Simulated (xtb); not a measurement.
**NbSeCl3 (SMILES [Cl][Nb]([Cl])([Cl])=[Se]) at 3 levels**

We compute a comparison of 3 runs (GFN0-xTB, GFN1-xTB, GFN2-xTB) of NbSeCl3. 

Program for the calculation: xtb 6.7.1.

**1. Starting point**

The species is NbSeCl3 (5 atoms), meant as a singlet with charge 0. As SMILES, `[Cl][Nb]([Cl])([Cl])=[Se]`. The Nb1–Cl4 distance was set to 3.285 Å, away from the relaxed value.

Bond lengths: Nb1–Se2 2.284 Å, Nb1–Cl3 2.190 Å, Nb1–Cl5 2.190 Å. Angles: Se2–Nb1–Cl3 110.1°, Se2–Nb1–Cl5 110.1°, Cl3–Nb1–Cl5 108.8°.

**2. Energy and forces at GFN0-xTB (run 1)**

Input file coord:

```
$coord angs
     0.5183330    -0.8918190     0.3628360  Nb
     0.5305930    -0.9088390     2.6470660  Se
     2.5704030    -0.8808590    -0.4019040  Cl
    -1.0366200     1.7836500    -0.7395300  Cl
    -0.5093770    -2.6695290    -0.3986040  Cl
$end
```

Started as:

```sh
$ xtb --json --grad --gfn 0 -P 1 -- coord > run.log
```

What it wrote:

```text
* xtb version 6.7.1
[...]
          :  # basis functions                  50          :
[...]
          :  # electrons                        32          :
[...]
 Zeroth order Hamiltonian       ...        0 min,  0.000 sec ( 11.685%)
[...]
         ::                     SUMMARY                     ::
         :::::::::::::::::::::::::::::::::::::::::::::::::::::
         :: total energy             -18.146765059773 Eh    ::
         :: gradient norm              0.048651476346 Eh/a0 ::
         :: HOMO-LUMO gap              3.249804815996 eV    ::
         ::.................................................::
         :: H0 energy                -18.104184056756 Eh    ::
         :: repulsion energy           0.037483901749 Eh    ::
         :: electrostat energy        -0.077959453255 Eh    ::
         :: -> Gsolv                   0.000000000000 Eh    ::
         ::    -> Gsasa                0.000000000000 Eh    ::
         ::    -> Gshift               0.000000000000 Eh    ::
         :: dispersion energy         -0.002105451511 Eh    ::
         :: short-range corr.          0.000000000000 Eh    ::
         :: add. restraining           0.000000000000 Eh    ::
         :: total charge              -0.000000000000 e     ::
         :::::::::::::::::::::::::::::::::::::::::::::::::::::
[...]
        16        2.0000           -0.4174323             -11.3589 (HOMO)
        17                         -0.2980042              -8.1091 (LUMO)
[...]
     #   Z          covCN         q      C6AA      α(0)
     1  41 Nb       2.567     0.528   285.215    36.931
     2  34 Se       0.847    -0.120   229.108    26.541
     3  17 Cl       0.768    -0.114   100.594    15.330
     4  17 Cl       0.185    -0.180    98.095    15.075
     5  17 Cl       0.768    -0.114   100.594    15.330
[...]
     #   Z sym  total        # sym  WBO       # sym  WBO       # sym  WBO
 ---------------------------------------------------------------------------
     1  41 Nb   2.123 --     2 Se   0.934     3 Cl   0.561     5 Cl   0.561
     2  34 Se   0.981 --     1 Nb   0.934
     3  17 Cl   0.597 --     1 Nb   0.561
     4  17 Cl   0.071
     5  17 Cl   0.597 --     1 Nb   0.561
 ---------------------------------------------------------------------------
[...]
          | TOTAL ENERGY              -18.146765059773 Eh   |
          | GRADIENT NORM               0.048651476346 Eh/α |
          | HOMO-LUMO GAP               3.249804815996 eV   |
           -------------------------------------------------
[...]
```

Standard error:

```text
normal termination of xtb
```

Run time: 0.034 s. Hardware: 1 thread of Intel Xeon Platinum 8488C (Sapphire Rapids), shared host.

**3. Energy and forces at GFN1-xTB (run 2)**

Input file struc.xyz:

```xyz
5
Cl3NbSe
Nb     0.51833300    -0.89181900     0.36283600
Se     0.53059300    -0.90883900     2.64706600
Cl     2.57040300    -0.88085900    -0.40190400
Cl    -1.03662000     1.78365000    -0.73953000
Cl    -0.50937700    -2.66952900    -0.39860400
```

Started as:

```sh
$ xtb struc.xyz --grad --json --gfn 1 | tee run.log
```

What it wrote:

```text
* xtb version 6.7.1
[...]
          :  # basis functions                  50          :
[...]
          :  # electrons                        32          :
[...]
          :  Hamiltonian                  GFN1-xTB          :
[...]
          :  net charge                          0          :
          :  unpaired electrons                  0          :
[...]
   *** convergence criteria satisfied after 18 iterations ***
[...]
         ::                     SUMMARY                     ::
         :::::::::::::::::::::::::::::::::::::::::::::::::::::
         :: total energy             -18.100297108680 Eh    ::
         :: gradient norm              0.060888603877 Eh/a0 ::
         :: HOMO-LUMO gap              1.056489611577 eV    ::
         ::.................................................::
         :: SCC energy               -18.144858371568 Eh    ::
         :: -> electrostatic           0.041959654859 Eh    ::
         :: repulsion energy           0.047979075435 Eh    ::
         :: dispersion energy         -0.003417812548 Eh    ::
         :: halogen bond corr.         0.000000000000 Eh    ::
         :: add. restraining           0.000000000000 Eh    ::
         :: total charge               0.000000000065 e     ::
         :::::::::::::::::::::::::::::::::::::::::::::::::::::
[...]
        16        2.0000           -0.4411439             -12.0041 (HOMO)
        17                         -0.4023186             -10.9476 (LUMO)
[...]
     #   Z sym  total        # sym  WBO       # sym  WBO       # sym  WBO
 ---------------------------------------------------------------------------
     1  41 Nb   5.740 --     2 Se   2.552     3 Cl   1.217     5 Cl   1.216
                             4 Cl   0.755
     2  34 Se   2.714 --     1 Nb   2.552
     3  17 Cl   1.327 --     1 Nb   1.217
     4  17 Cl   0.804 --     1 Nb   0.755
     5  17 Cl   1.327 --     1 Nb   1.216
 ---------------------------------------------------------------------------
[...]
          | TOTAL ENERGY              -18.100297108680 Eh   |
          | GRADIENT NORM               0.060888603877 Eh/α |
          | HOMO-LUMO GAP               1.056489611577 eV   |
           -------------------------------------------------
[...]
```

Standard error:

```text
normal termination of xtb
```

It took 0.038 s on 1 thread of Intel Xeon Platinum 8488C (Sapphire Rapids), shared host.

**4. Energy and gradient at GFN2-xTB (run 3)**

Input file in.coord:

```
$coord angs
     0.5183330    -0.8918190     0.3628360  Nb
     0.5305930    -0.9088390     2.6470660  Se
     2.5704030    -0.8808590    -0.4019040  Cl
    -1.0366200     1.7836500    -0.7395300  Cl
    -0.5093770    -2.6695290    -0.3986040  Cl
$end
```

Started as:

```sh
$ xtb in.coord --grad -c 0 > in.out 2> xtb.err
```

What it wrote:

```text
* xtb version 6.7.1
[...]
          :  # basis functions                  50          :
[...]
          :  # electrons                        32          :
[...]
          :  Hamiltonian                  GFN2-xTB          :
[...]
          :  net charge                          0          :
          :  unpaired electrons                  0          :
[...]
   *** convergence criteria satisfied after 78 iterations ***
[...]
         ::                     SUMMARY                     ::
         :::::::::::::::::::::::::::::::::::::::::::::::::::::
         :: total energy             -18.875326735508 Eh    ::
         :: gradient norm              0.049383653702 Eh/a0 ::
         :: HOMO-LUMO gap              0.983320835212 eV    ::
         ::.................................................::
         :: SCC energy               -18.907596304814 Eh    ::
         :: -> isotropic ES            0.025823227634 Eh    ::
         :: -> anisotropic ES         -0.017020198146 Eh    ::
         :: -> anisotropic XC         -0.015373631760 Eh    ::
         :: -> dispersion             -0.006786371282 Eh    ::
         :: repulsion energy           0.032269569307 Eh    ::
         :: add. restraining           0.000000000000 Eh    ::
         :: total charge               0.000000000124 e     ::
         :::::::::::::::::::::::::::::::::::::::::::::::::::::
[...]
        16        2.0000           -0.4066332             -11.0651 (HOMO)
        17                         -0.3704968             -10.0817 (LUMO)
[...]
     #   Z          covCN         q      C6AA      α(0)
     1  41 Nb       2.567     0.278   368.691    40.628
     2  34 Se       0.847     0.135   222.266    26.129
     3  17 Cl       0.768    -0.056   100.732    15.353
     4  17 Cl       0.185    -0.301   101.908    15.366
     5  17 Cl       0.768    -0.056   100.732    15.353
[...]
     #   Z sym  total        # sym  WBO       # sym  WBO       # sym  WBO
 ---------------------------------------------------------------------------
     1  41 Nb   6.362 --     2 Se   2.551     3 Cl   1.446     5 Cl   1.446
                             4 Cl   0.919
     2  34 Se   2.797 --     1 Nb   2.551
     3  17 Cl   1.657 --     1 Nb   1.446
     4  17 Cl   1.091 --     1 Nb   0.919
     5  17 Cl   1.657 --     1 Nb   1.446
 ---------------------------------------------------------------------------
[...]
molecular dipole:
                 x           y           z       tot (Debye)
 q only:        0.779      -1.338       1.370
   full:        0.876      -1.511      -1.502       5.855
molecular quadrupole (traceless):
[...]
          | TOTAL ENERGY              -18.875326735508 Eh   |
          | GRADIENT NORM               0.049383653702 Eh/α |
          | HOMO-LUMO GAP               0.983320835212 eV   |
           -------------------------------------------------
[...]
```

Standard error:

```text
normal termination of xtb
```

Wall time 0.058 s (1 thread of Intel Xeon Platinum 8488C (Sapphire Rapids), shared host).

**5. The series**

| run | level | energy (Eh) | dipole moment (D) | HOMO energy (eV) | LUMO energy (eV) | wall time |
| --- | --- | --- | --- | --- | --- | --- |
| 1 | GFN0-xTB | -18.146765 | 9.59 | -11.36 | -8.11 | 0.034 s |
| 2 | GFN1-xTB | -18.100297 | 5.21 | -12.00 | -10.95 | 0.038 s |
| 3 | GFN2-xTB | -18.875327 | 5.86 | -11.07 | -10.08 | 0.058 s |

**6. What came out**

| quantity | value |
| --- | --- |
| run 3: total energy | -18.87533 Eh |
| run 3: dipole moment | 5.86 D |
| run 3: HOMO energy | -11.07 eV |
| run 3: LUMO energy | -10.08 eV |
| run 3: HOMO–LUMO gap | 0.98 eV |
| run 3: dispersion energy | -17.82 kJ/mol |
| run 3: largest force on an atom | 1.929 eV/Å |
| run 3: mean polarisability (D4 model) | 112.8 bohr³ |

In words: The dipole moment (its size) runs from 5.21 D (GFN1-xTB) to 9.59 D (GFN0-xTB). The HOMO–LUMO gap runs from 0.98 eV (GFN2-xTB) to 3.25 eV (GFN0-xTB). Force-field and semi-empirical energies have zeros of their own, so their totals don't compare. All runs together took 0.13 s, the longest 0.058 s.
